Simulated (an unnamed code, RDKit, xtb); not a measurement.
# C7H7O+: ranking a sample of isomers

A sample of isomers of C7H7O+ (charge +1) is drawn. Aim: find which of them has the lowest free energy at 298.15 K, then its properties. The sample is small against all isomers, and the most stable one of this formula need not be in it.

Plan: many cheap relaxations first (GFN2-xTB), then density-functional screening, relaxation at PBE0-D3(BJ)/def2-SVP, vibrations (at GFN2-xTB) and a final energy. The numbers are computed, not measured.

## (1) Possible bonding patterns

Isomers were taken from a list of plausible structures; this is a sample, not all of them. That gives 12 candidates.

| label | SMILES | spin |
| --- | --- | --- |
| c023 | C#CC1=C[C+](OC)C1 | singlet |
| c092 | C=CCC#CCC#[O+] | singlet |
| c095 | C1=C[C+]2OC=C[C@@H]2C1 | singlet |
| c184 | C#C[C@H](C=C)CC#[O+] | singlet |
| c329 | C#Cc1c[c+]1COC | singlet |
| c530 | C#CC[C@H](C#[O+])C=C | singlet |
| c604 | CC#Cc1[cH+]c1OC | singlet |
| c781 | C#Cc1c[c+]1OCC | singlet |
| c876 | [O+]#CCC#CC1CC1 | singlet |
| c882 | [O+]#CCC1=C[C@@H]2C[C@H]12 | singlet |
| c945 | C#C/C=C/CCC#[O+] | singlet |
| c962 | C=Cc1cccc[o+]1 | singlet |

Candidates are built by distance geometry, with a force field where one applies, in up to four conformers (letters a to d).

## (2) First filter: tight binding

All 26 starts are relaxed the same way. One of them, c184c (taken from a list of plausible isomers, embedded by distance geometry and UFF), in full:

The input, start.xyz:

```xyz
15
c184c
C     -2.132167    -1.225135     1.356199
C     -1.699899    -0.426754     0.571246
C     -1.121745     0.524065    -0.386314
C     -2.285481     1.011640    -1.243382
C     -2.568461     2.362128    -1.350620
C     -0.072951    -0.114295    -1.279728
C      1.104550    -0.439499    -0.473768
O      2.056578    -0.705399     0.110237
H     -2.491617    -1.949245     2.076039
H     -0.702566     1.359451     0.168329
H     -2.868318     0.313935    -1.819524
H     -2.006941     3.095051    -0.823890
H     -3.421614     2.630118    -2.004305
H      0.285743     0.624280    -2.015659
H     -0.439588    -1.002439    -1.773239
```

Started as:

```console
xtb start.xyz --gfn 2 --opt --chrg 1
```

Standard output (excerpt; [...] marks lines left out):

```text
* xtb version 6.7.1
[...]
          :  # basis functions                  39          :
[...]
          :  # electrons                        40          :
[...]
          :  Hamiltonian                  GFN2-xTB          :
[...]
          :  net charge                          1          :
          :  unpaired electrons                  0          :
[...]
   *** convergence criteria satisfied after 14 iterations ***
[...]
   *** GEOMETRY OPTIMIZATION CONVERGED AFTER 13 ITERATIONS ***
[...]
   *** convergence criteria satisfied after 3 iterations ***
[...]
         ::                     SUMMARY                     ::
         :::::::::::::::::::::::::::::::::::::::::::::::::::::
         :: total energy             -22.024339425522 Eh    ::
         :: gradient norm              0.000607176330 Eh/a0 ::
         :: HOMO-LUMO gap              1.927983849083 eV    ::
         ::.................................................::
         :: SCC energy               -22.472013526323 Eh    ::
         :: -> isotropic ES            0.116497324207 Eh    ::
         :: -> anisotropic ES         -0.016998279799 Eh    ::
         :: -> anisotropic XC          0.021813135660 Eh    ::
         :: -> dispersion             -0.009182452614 Eh    ::
         :: repulsion energy           0.447674100800 Eh    ::
         :: add. restraining           0.000000000000 Eh    ::
         :: total charge               1.000000000000 e     ::
         :::::::::::::::::::::::::::::::::::::::::::::::::::::
[...]
        20        2.0000           -0.5731684             -15.5967 (HOMO)
        21                         -0.5023163             -13.6687 (LUMO)
[...]
     #   Z          covCN         q      C6AA      α(0)
     1   6          1.909    -0.061    32.762     9.244
     2   6          1.976    -0.029    31.835     9.112
     3   6          3.857     0.025    20.120     6.379
     4   6          2.898    -0.029    28.720     8.787
     5   6          2.838    -0.069    29.703     8.931
     6   6          3.795    -0.087    22.161     6.703
     7   6          1.847     0.335    23.703     7.865
     8   8          0.856     0.038    14.620     5.126
     9   1          0.928     0.135     1.497     1.913
    10   1          0.924     0.097     1.811     2.104
    11   1          0.926     0.075     2.034     2.230
    12   1          0.926     0.079     1.992     2.207
    13   1          0.926     0.097     1.817     2.108
    14   1          0.924     0.196     1.121     1.656
[...]
     #   Z sym  total        # sym  WBO       # sym  WBO       # sym  WBO
 ---------------------------------------------------------------------------
     1   6      3.961 --     2      2.871     9      0.958
     2   6      3.977 --     1      2.871     3      1.051
     3   6      3.941 --     2      1.051     4      0.989    10      0.945
                             6      0.782
     4   6      3.977 --     5      1.943     3      0.989    11      0.960
     5   6      3.959 --     4      1.943    12      0.969    13      0.963
     6   6      3.953 --     7      1.283    15      0.863    14      0.861
                             3      0.782     8      0.119
     7   6      3.864 --     8      2.358     6      1.283
     8   8      2.650 --     7      2.358     6      0.119
     9   1      0.981 --     1      0.958
    10   1      0.991 --     3      0.945
    11   1      0.994 --     4      0.960
[...]
molecular dipole:
                 x           y           z       tot (Debye)
 q only:       -0.617       0.108      -1.690
   full:       -0.503       0.072      -1.733       4.590
molecular quadrupole (traceless):
[...]
          | TOTAL ENERGY              -22.024339425522 Eh   |
          | GRADIENT NORM               0.000607176330 Eh/α |
          | HOMO-LUMO GAP               1.927983849083 eV   |
           -------------------------------------------------
[...]
```

## (3) Distinct minima at GFN2-xTB

26 of the 26 relaxations converged; 1 ended on a minimum already found. 25 distinct structures remain, the lowest 22 here:

| label | start | SMILES after | spin | energy (kcal/mol) | note |
| --- | --- | --- | --- | --- | --- |
| c962a | drawn | C=Cc1cccc[o+]1 | singlet | 0.0 |  |
| c962b | drawn | C=Cc1cccc[o+]1 | singlet | 0.4 |  |
| c095a | drawn | C1=C[C+]2OC=C[C@@H]2C1 | singlet | 2.8 |  |
| c023a | drawn | C#CC1=C[C+](OC)C1 | singlet | 55.9 |  |
| c876a | drawn | [O+]#CCC#CC1CC1 | singlet | 58.7 |  |
| c882a | drawn | [O+]#CCC1=C[C@@H]2C[C@H]12 | singlet | 59.7 |  |
| c604b | drawn | CC#Cc1[cH+]c1OC | singlet | 60.2 |  |
| c882b | drawn | O=C1C[C@@]12[CH+][C@@H]1C[C@@H]12 | singlet | 61.4 | bonds changed |
| c092a | drawn | C=CCC#CCC#[O+] | singlet | 65.6 |  |
| c945a | drawn | C#C/C=C/CCC#[O+] | singlet | 65.8 |  |
| c945c | drawn | C#C/C=C/CCC#[O+] | singlet | 65.9 |  |
| c945b | drawn | C#C/C=C/CCC#[O+] | singlet | 66.1 |  |
| c530d | drawn | C#CC[C@H](C#[O+])C=C | singlet | 70.1 |  |
| c530c | drawn | C#CC[C@H](C#[O+])C=C | singlet | 70.7 |  |
| c184c | drawn | C#C[C@H](C=C)CC#[O+] | singlet | 70.7 |  |
| c530a | drawn | C#CC[C@H](C#[O+])C=C | singlet | 70.9 |  |
| c184d | drawn | C#C[C@H](C=C)CC#[O+] | singlet | 71.0 |  |
| c184a | drawn | C#C[C@H](C=C)CC#[O+] | singlet | 71.4 |  |
| c184b | drawn | C#C[C@H](C=C)CC#[O+] | singlet | 71.5 |  |
| c530b | drawn | C#CC[C@H](C#[O+])C=C | singlet | 71.6 |  |
| c781b | drawn | C#Cc1c[c+]1OCC | singlet | 73.0 |  |
| c781a | drawn | C#Cc1c[c+]1OCC | singlet | 73.1 |  |

## (4) Single points on the low minima

A choice of the minima (the low ones first, few conformers of a pattern, up to a cap) and the lowest that fell apart get a single point at r2SCAN-D4/def2-SVP on the tight-binding geometry, and one at HF/STO-3G for comparison. The lowest singlets are also tried as triplets at the same geometry (label ending in t). The first, c962a:

The input, input.yaml:

```yaml
crystal:
  periodic: [false, false, false]
  atoms:
    - {symbol: C, position_ang: [-2.252808, -0.999822, 1.598644]}
    - {symbol: C, position_ang: [-1.951641, 0.221916, 1.146735]}
    - {symbol: C, position_ang: [-1.385928, 0.476109, -0.156613]}
    - {symbol: C, position_ang: [-1.078758, 1.763098, -0.615369]}
    - {symbol: C, position_ang: [-0.538454, 1.918812, -1.877543]}
    - {symbol: C, position_ang: [-0.312686, 0.782957, -2.668315]}
    - {symbol: C, position_ang: [-0.644127, -0.437776, -2.140571]}
    - {symbol: O, position_ang: [-1.155961, -0.569582, -0.937984]}
    - {symbol: H, position_ang: [-2.673331, -1.135951, 2.579979]}
    - {symbol: H, position_ang: [-2.092328, -1.888337, 1.009680]}
    - {symbol: H, position_ang: [-2.122858, 1.098380, 1.754411]}
    - {symbol: H, position_ang: [-1.268117, 2.612410, 0.021639]}
    - {symbol: H, position_ang: [-0.292325, 2.900750, -2.252661]}
    - {symbol: H, position_ang: [0.106787, 0.858990, -3.657650]}
    - {symbol: H, position_ang: [-0.513324, -1.380835, -2.656319]}
basis:
  gaussian:
    orbitals: def2-SVP
total_charge: 1
hamiltonian:
  xc: {name: r2SCAN}
  dispersion: d4
scf:
  lower_state_search: off
```

Started as:

```console
dft run input.yaml --threads 4 --pin off --max-ram 7830MiB --events-out events.jsonl --progress --plain --runs-dir runs
```

Standard output (excerpt; [...] marks lines left out):

```text
Warning: RAYON_NUM_THREADS=4 ignored (pool sized by the plan → 4); use --threads N
Functional definition: r2SCAN
  name "r2SCAN"
[...]
1655 factors; their error is unknown
[...]
mean field -9399.64598994 eV, -345.4306188216 hartree, gradient 5.5e-6 eV, S^2 0.000000; 0 other end points of the search recorded, 0 dependent functions left out
reference -9399.64600021 eV, -345.4306191988 hartree; 28, 28 occupied and 119, 119 virtual orbitals, 1655 factors
Total energy: -9399.73820895 eV, -345.4340078074 hartree
Checks for a lower state left out: stability, starts, cluster_reference, orbital_swaps, neighbouring_geometries, increment
```

Wall time 3.6 s (4 threads of Arm Neoverse N1, shared host); peak memory 0.19 GiB.

Relative energies in kcal/mol, each column from its lowest structure that stays in one piece:

| label | SMILES | spin | GFN2-xTB | HF/STO-3G | r2SCAN-D4/def2-SVP |
| --- | --- | --- | --- | --- | --- |
| c962a | C=Cc1cccc[o+]1 | singlet | 0.0 | 0.0 | 0.0 |
| c962b | C=Cc1cccc[o+]1 | singlet | 0.4 | 1.1 | 1.0 |
| c095a | C1=C[C+]2OC=C[C@@H]2C1 | singlet | 2.8 | 1.0 | 17.7 |
| c962at | C=Cc1cccc[o+]1 | triplet | – | – | 57.8 |
| c023a | C#CC1=C[C+](OC)C1 | singlet | 55.9 | 64.0 | 69.5 |
| c095at | C1=C[C+]2OC=C[C@@H]2C1 | triplet | – | – | 78.2 |

## (5) Third filter: density-functional geometries

3 candidates are relaxed at PBE0-D3(BJ)/def2-SVP (chosen among the lowest in one piece, one conformer a pattern, with other spins of them). The first, c962a:

input.yaml: that of step 4 with these lines changed.

```diff
@@ -1 +1,4 @@
+basis:
+  gaussian:
+    orbitals: def2-SVP
 crystal:
@@ -18,10 +21,9 @@
     - {symbol: H, position_ang: [-0.513324, -1.380835, -2.656319]}
-basis:
-  gaussian:
-    orbitals: def2-SVP
 total_charge: 1
 hamiltonian:
-  xc: {name: r2SCAN}
-  dispersion: d4
+  xc: pbe0
+  dispersion: d3bj
 scf:
   lower_state_search: off
+relax:
+  f_tol: 0.006
```

Started as:

```console
dft run input.yaml --threads 4 --pin off --max-ram 7830MiB --events-out events.jsonl --progress --plain --runs-dir runs
```

Standard output (excerpt; [...] marks lines left out):

```text
Warning: RAYON_NUM_THREADS=4 ignored (pool sized by the plan → 4); use --threads N
[...]
Functional definition: PBE0
  name "PBE0"
[...]
1701 factors; integrals over basis functions are off by at most 3.1e-4 eV
[...]
mean field -9394.20675082 eV, -345.2307304706 hartree, gradient 5.4e-6 eV, S^2 0.000000; 0 other end points of the search recorded, 0 dependent functions left out
[...]
reference -9394.20677929 eV, -345.2307315170 hartree; 28, 28 occupied and 119, 119 virtual orbitals, 1701 factors
relax step   1: F+E_penalty+E_count = -9394.53798925 eV  Δ(F+E_penalty+E_count) = +0.000e0 eV  max|allowed force component| = 6.669e-1 eV/Å  Δτ_max = 0.0000 Å  (17 SCF iters, accepted)
[...]
relax step   5: F+E_penalty+E_count = -9394.57925150 eV  Δ(F+E_penalty+E_count) = +6.885e-4 eV  max|allowed force component| = 1.332e-1 eV/Å  Δτ_max = 0.0149 Å  (21 SCF iters, rejected (line search))
[...]
Atom 6 at    -0.642332    -0.439585    -2.143765 Å, force     0.001134    -0.001038    -0.001804 eV/Å
Atom 7 at    -1.157904    -0.542383    -0.928352 Å, force     0.000629     0.000628     0.000057 eV/Å
Atom 8 at    -2.678067    -1.164570     2.583069 Å, force     0.000889    -0.001429    -0.000197 eV/Å
Atom 9 at    -2.075947    -1.900341     0.974176 Å, force     0.000780    -0.001035     0.001095 eV/Å
Atom 10 at    -2.136767     1.098927     1.782893 Å, force     0.000354     0.000372    -0.000452 eV/Å
Atom 11 at    -1.264968     2.642557     0.026466 Å, force     0.000237     0.000240    -0.000884 eV/Å
Atom 12 at    -0.285676     2.909733    -2.268046 Å, force     0.000056     0.001150     0.000672 eV/Å
Atom 13 at     0.112318     0.835991    -3.677278 Å, force     0.000106    -0.000453    -0.000265 eV/Å
Atom 14 at    -0.526346    -1.408464    -2.633348 Å, force    -0.001770    -0.000849     0.002150 eV/Å
Dipole moment:     0.104884     0.124448    -0.224852 e Å
Checks for a lower state left out: stability, starts, cluster_reference, orbital_swaps, neighbouring_geometries, increment
```

Run time: 23 s. Hardware: 4 threads of Arm Neoverse N1, shared host; peak memory 0.39 GiB.

Energy change by step (eV): 0.0000, -0.0374, -0.0419, -0.0420, -0.0413, -0.0424.

After the run. Bond lengths: C1–C2 1.344 Å, C2–C3 1.440 Å, C3–C4 1.396 Å, C4–C5 1.386 Å, C5–C6 1.406 Å, C6–C7 1.367 Å, C3–O8 1.331 Å, C7–O8 1.324 Å, C1–H9 1.092 Å, C1–H10 1.093 Å, C2–H11 1.093 Å, C4–H12 1.091 Å, C5–H13 1.093 Å, C6–H14 1.091 Å, C7–H15 1.092 Å. Some angles: C1–C2–C3 123.8°, C2–C3–C4 124.9°, C2–C3–O8 116.5°, C4–C3–O8 118.6°, C3–C4–C5 119.3°, C4–C5–C6 119.8°, C5–C6–C7 117.7°, C6–C7–O8 121.3°, C3–O8–C7 123.4°, C1–C2–H11 121.0°.

## (6) Ranking at PBE0-D3(BJ)/def2-SVP

| label | spin | r2SCAN-D4/def2-SVP (kcal/mol) | PBE0-D3(BJ)/def2-SVP, relaxed (kcal/mol) | time |
| --- | --- | --- | --- | --- |
| c962a | singlet | 0.0 | 0.0 | 23 s |
| c095a | singlet | 17.7 | 14.0 | 27 s |
| c962at | triplet | 57.8 | 52.7 | 82 s |

c962a: Bond lengths: C1–C2 1.344 Å, C2–C3 1.440 Å, C3–C4 1.396 Å, C4–C5 1.386 Å, C5–C6 1.406 Å, C6–C7 1.367 Å, C3–O8 1.331 Å, C7–O8 1.324 Å, C1–H9 1.092 Å, C1–H10 1.093 Å, C2–H11 1.093 Å, C4–H12 1.091 Å, C5–H13 1.093 Å, C6–H14 1.091 Å, C7–H15 1.092 Å. Some angles: C1–C2–C3 123.8°, C2–C3–C4 124.9°, C2–C3–O8 116.5°, C4–C3–O8 118.6°, C3–C4–C5 119.3°, C4–C5–C6 119.8°, C5–C6–C7 117.7°, C6–C7–O8 121.3°, C3–O8–C7 123.4°, C1–C2–H11 121.0°.

c095a: Bond lengths: C1–C2 1.369 Å, C2–C3 1.413 Å, C4–C5 1.338 Å, C3–C6 1.469 Å, C5–C6 1.496 Å, C1–C7 1.496 Å, C6–C7 1.543 Å, C3–O8 1.285 Å, C4–O8 1.416 Å, C1–H9 1.094 Å, C2–H10 1.090 Å, C4–H11 1.088 Å, C5–H12 1.089 Å, C6–H13 1.114 Å, C7–H14 1.100 Å, C7–H15 1.105 Å. Some angles: C1–C2–C3 104.7°, C2–C1–C7 113.9°, C2–C3–C6 113.6°, C2–C3–O8 132.3°, C6–C3–O8 112.8°, C4–C5–C6 106.8°, C5–C4–O8 111.5°, C3–C6–C5 100.7°, C3–C6–C7 101.6°, C5–C6–C7 133.2°.

c962at: Bond lengths: C1–C2 1.441 Å, C2–C3 1.377 Å, C3–C4 1.420 Å, C4–C5 1.380 Å, C5–C6 1.416 Å, C6–C7 1.378 Å, C3–O8 1.383 Å, C7–O8 1.319 Å, C1–H9 1.091 Å, C1–H10 1.091 Å, C2–H11 1.094 Å, C4–H12 1.093 Å, C5–H13 1.091 Å, C6–H14 1.092 Å, C7–H15 1.093 Å. Some angles: C1–C2–C3 124.8°, C2–C3–C4 125.3°, C2–C3–O8 115.8°, C4–C3–O8 118.9°, C3–C4–C5 120.7°, C4–C5–C6 117.8°, C5–C6–C7 119.5°, C6–C7–O8 122.8°, C3–O8–C7 120.4°, C1–C2–H11 118.8°.

## (7) Harmonic analysis of the finalists

The lowest few in one piece go on as finalists. In this search the thermal terms come from GFN2-xTB at its own nearest minimum. The first, c962a:

The input, start.xyz:

```xyz
15
c962a
C     -2.250175    -1.013681     1.589399
C     -1.955420     0.223667     1.154419
C     -1.390507     0.505099    -0.140369
C     -1.076966     1.779837    -0.614171
C     -0.536119     1.917719    -1.883332
C     -0.310982     0.776612    -2.673696
C     -0.642332    -0.439585    -2.143765
O     -1.157904    -0.542383    -0.928352
H     -2.678067    -1.164570     2.583069
H     -2.075947    -1.900341     0.974176
H     -2.136767     1.098927     1.782893
H     -1.264968     2.642557     0.026466
H     -0.285676     2.909733    -2.268046
H      0.112318     0.835991    -3.677278
H     -0.526346    -1.408464    -2.633348
```

Started as:

```console
xtb start.xyz --gfn 2 --ohess tight --chrg 1
```

Standard output (excerpt; [...] marks lines left out):

```text
* xtb version 6.7.1
[...]
          :  # basis functions                  39          :
[...]
          :  # electrons                        40          :
[...]
          :  Hamiltonian                  GFN2-xTB          :
[...]
          :  net charge                          1          :
          :  unpaired electrons                  0          :
[...]
   *** convergence criteria satisfied after 12 iterations ***
[...]
   *** GEOMETRY OPTIMIZATION CONVERGED AFTER 8 ITERATIONS ***
[...]
   *** convergence criteria satisfied after 3 iterations ***
[...]
         ::                     SUMMARY                     ::
         :::::::::::::::::::::::::::::::::::::::::::::::::::::
         :: total energy             -22.137077521428 Eh    ::
         :: gradient norm              0.000074057869 Eh/a0 ::
         :: HOMO-LUMO gap              2.703551683561 eV    ::
         ::.................................................::
         :: SCC energy               -22.501894661553 Eh    ::
         :: -> isotropic ES            0.095600453663 Eh    ::
         :: -> anisotropic ES         -0.014068602184 Eh    ::
         :: -> anisotropic XC          0.016058876203 Eh    ::
         :: -> dispersion             -0.009670239341 Eh    ::
         :: repulsion energy           0.364817140125 Eh    ::
         :: add. restraining           0.000000000000 Eh    ::
         :: total charge               1.000000000000 e     ::
         :::::::::::::::::::::::::::::::::::::::::::::::::::::
[...]
        20        2.0000           -0.5978378             -16.2680 (HOMO)
        21                         -0.4984841             -13.5644 (LUMO)
[...]
molecular dipole:
                 x           y           z       tot (Debye)
 q only:       -2.092       0.852      -1.576
   full:       -2.051       0.865      -1.671       7.074
molecular quadrupole (traceless):
[...]
          | TOTAL ENERGY              -22.137077521429 Eh   |
          | TOTAL ENTHALPY            -22.012589989137 Eh   |
          | TOTAL FREE ENERGY         -22.051631092083 Eh   |
          | GRADIENT NORM               0.000074076915 Eh/α |
[...]
```

## (8) Zero-point energy and free-energy terms

As xtb prints them, at 298.15 K, with its own treatment of low modes:

| label | SMILES | spin | lowest mode (cm⁻¹) | zero-point (kcal/mol) | G − E (kcal/mol) |
| --- | --- | --- | --- | --- | --- |
| c962a | C=Cc1cccc[o+]1 | singlet | 85 | 73.2 | 53.6 |
| c095a | C1=C[C+]2OC=C[C@@H]2C1 | singlet | 212 | 73.7 | 55.1 |
| c962at | C=Cc1cccc[o+]1 | triplet | 105 | 70.2 | 50.5 |

## (9) The final energy

Single points at CCSD(T)/def2-SVP + MP2/def2-TZVPP - MP2/def2-SVP on the refined geometries decide the order.

c962a, CCSD(T)/def2-SVP:

The input, input.yaml:

```yaml
crystal:
  periodic: [false, false, false]
  atoms:
    - {symbol: C, position_ang: [-2.250175, -1.013681, 1.589399]}
    - {symbol: C, position_ang: [-1.955420, 0.223667, 1.154419]}
    - {symbol: C, position_ang: [-1.390507, 0.505099, -0.140369]}
    - {symbol: C, position_ang: [-1.076966, 1.779837, -0.614171]}
    - {symbol: C, position_ang: [-0.536119, 1.917719, -1.883332]}
    - {symbol: C, position_ang: [-0.310982, 0.776612, -2.673696]}
    - {symbol: C, position_ang: [-0.642332, -0.439585, -2.143765]}
    - {symbol: O, position_ang: [-1.157904, -0.542383, -0.928352]}
    - {symbol: H, position_ang: [-2.678067, -1.164570, 2.583069]}
    - {symbol: H, position_ang: [-2.075947, -1.900341, 0.974176]}
    - {symbol: H, position_ang: [-2.136767, 1.098927, 1.782893]}
    - {symbol: H, position_ang: [-1.264968, 2.642557, 0.026466]}
    - {symbol: H, position_ang: [-0.285676, 2.909733, -2.268046]}
    - {symbol: H, position_ang: [0.112318, 0.835991, -3.677278]}
    - {symbol: H, position_ang: [-0.526346, -1.408464, -2.633348]}
basis:
  gaussian:
    orbitals: def2-SVP
total_charge: 1
correlation:
  method: ccsd_t
  frozen_orbitals: {H: 0, C: 1, O: 1}
```

Started as:

```console
dft run input.yaml --threads 4 --pin off --max-ram 7830MiB --events-out events.jsonl --progress --plain --runs-dir runs
```

Standard output (excerpt; [...] marks lines left out):

```text
Warning: RAYON_NUM_THREADS=4 ignored (pool sized by the plan → 4); use --threads N
Functional definition: HF
  name "HF"
[...]
1512 factors; integrals over basis functions are off by at most 1.4e-3 eV
[...]
mean field -9346.84716337 eV, -343.4902977333 hartree, gradient 3.0e-6 eV, S^2 0.000000; 0 other end points of the search recorded, 0 dependent functions left out; unrestricted orbitals would lower it
8 core orbitals not correlated: weight in the atoms' cores, before any rotation towards them, 1.000 or more for the frozen orbitals, at most 0.000 for the correlated occupied ones
reference -9346.84716337 eV, -343.4902977333 hartree; 20, 20 occupied and 119, 119 virtual orbitals, 1512 factors
second order -29.06976161 eV of doubles, -0.00000000 eV of singles
cycle   1  -29.38130263 eV  change   -3.1e-1 eV  update   1.5e-1
[...]
cycle  11  -30.46657555 eV  change    1.9e-6 eV  update   3.6e-5
perturbative correction -1.31435652 eV, -0.0483017113 hartree
Total energy: -9378.62809544 eV, -344.6582254450 hartree
```

It took 59 s on 4 threads of Arm Neoverse N1, shared host; peak memory 1.4 GiB.

(Continued in part 2 of 2.)
